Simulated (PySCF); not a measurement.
# GeH2Cl2O (SMILES [OH][GeH]([Cl])[Cl]) at MP2/ANO-RCC-MB (sfX2C)

What is the vertical singlet–triplet gap of GeH2Cl2O at MP2/ANO-RCC-MB (sfX2C)? Input form: a Python script.

The calculation is run with PySCF 2.14.0.

## (1) Starting point

The species is GeH2Cl2O (6 atoms), meant as a singlet with charge 0. As SMILES, `[OH][GeH]([Cl])[Cl]`. The coordinates come from a PBE0-D4/def2-TZVP relaxation. This is one conformer, not always the lowest.

Bond lengths: O1–Ge2 1.752 Å, Ge2–Cl3 2.137 Å, Ge2–Cl4 2.137 Å, O1–H5 0.961 Å, Ge2–H6 1.521 Å. Angles: O1–Ge2–Cl3 109.7°, O1–Ge2–Cl4 109.7°, Cl3–Ge2–Cl4 106.8°, O1–Ge2–H6 108.2°, Cl3–Ge2–H6 111.2°, Cl4–Ge2–H6 111.3°, Ge2–O1–H5 113.6°.

## (2) A single-point energy at MP2/ANO-RCC-MB (sfX2C)

The input, run.py:

```python
from pyscf import gto, mp

mol = gto.M(
    atom='''
O     -0.161000     1.291000    -0.614200
Ge    -0.065400    -0.148800     0.378900
Cl     1.948500    -0.862600     0.421700
Cl    -1.252400    -1.700600    -0.487400
H      0.126400     1.152000    -1.521000
H     -0.554000     0.204900     1.775700
''',
    charge=0,
    max_memory=1860,
    basis='ano-rcc-mb',
    spin=0,
    verbose=3,
)

hf = mol.RHF()
hf = hf.sfx2c1e()
hf.conv_tol = 1e-10
hf.kernel()
if not hf.converged:
    hf = hf.newton().run(hf.mo_coeff, hf.mo_occ)

pt = mp.MP2(hf, frozen=20).run()
etot = pt.e_tot
print(f'total energy: {etot:.8f} hartree')
```

Started as:

```console
$ OMP_NUM_THREADS=1 python run.py
```

Output:

```text
converged SCF energy = -3094.91969194147
E(RMP2) = -3095.00327707246  E_corr = -0.083585130992424
E(SCS-RMP2) = -3095.0079048784  E_corr = -0.0882129369364198
total energy: -3095.00327707 hartree
```

Wall time 6.9 s (1 thread of Arm Neoverse V1, shared host); peak memory 0.16 GiB.

## (3) The triplet, same level

The input, input.py:

```python
from pyscf import gto, scf, mp

system = gto.M(
    atom='''
O   -0.161000   1.291000  -0.614200
Ge  -0.065400  -0.148800   0.378900
Cl   1.948500  -0.862600   0.421700
Cl  -1.252400  -1.700600  -0.487400
H    0.126400   1.152000  -1.521000
H   -0.554000   0.204900   1.775700
''',
    max_memory=1860,
    spin=2,
    basis='ano-rcc-mb',
    verbose=3,
)

hf = scf.UHF(system)
hf = hf.sfx2c1e()
hf.conv_tol = 1e-10
hf.kernel()
if not hf.converged:
    hf = hf.newton().run(hf.mo_coeff, hf.mo_occ)

pt = mp.MP2(hf, frozen=20).run()
e_tot = pt.e_tot
print(f'total energy: {e_tot:.8f} hartree')
```

Started as:

```console
$ OMP_NUM_THREADS=1 python input.py
```

Output:

```text
WARN: HOMO 0.0525306761648102 >= LUMO -0.393014332199341

WARN: HOMO -0.215992415337907 >= LUMO -0.246393630246563

converged SCF energy = -3094.65691859679  <S^2> = 2.0509577  2S+1 = 3.0337816
E(UMP2) = -3094.74334026653  E_corr = -0.0864216697390062
E(SCS-UMP2) = -3094.74332947618  E_corr = -0.0864108793968317
total energy: -3094.74334027 hartree
```

Wall time 7.2 s (1 thread of Arm Neoverse V1, shared host); peak memory 0.16 GiB.

## (4) Outcome

At MP2/ANO-RCC-MB (sfX2C), 20 core orbitals frozen:

| quantity | value |
| --- | --- |
| singlet: total energy | -3095.00328 Eh |
| singlet: dipole moment (Hartree–Fock density) | 1.21 D |
| singlet: HOMO energy (Hartree–Fock orbitals) | -13.06 eV |
| singlet: LUMO energy (Hartree–Fock orbitals) | 1.87 eV |
| singlet: HOMO–LUMO gap (Hartree–Fock orbitals) | 14.93 eV |
| singlet: correlation energy (20 core orbitals frozen) | -83.6 mEh |
| triplet: total energy | -3094.74334 Eh |
| triplet: dipole moment (Hartree–Fock density) | 0.34 D |
| triplet: HOMO energy (Hartree–Fock orbitals) (highest over α and β) | -6.13 eV |
| triplet: LUMO energy (Hartree–Fock orbitals) (lowest over α and β) | -5.28 eV |
| triplet: correlation energy (20 core orbitals frozen) | -86.4 mEh |
| triplet: ⟨S²⟩ of the reference determinant | 2.051 |
| vertical energy of the triplet above the singlet | 7.073 eV |

At this shape the triplet lies 7.07 eV (682 kJ/mol) above the singlet. In a minimal basis such a difference can be off by several eV, whatever the method.
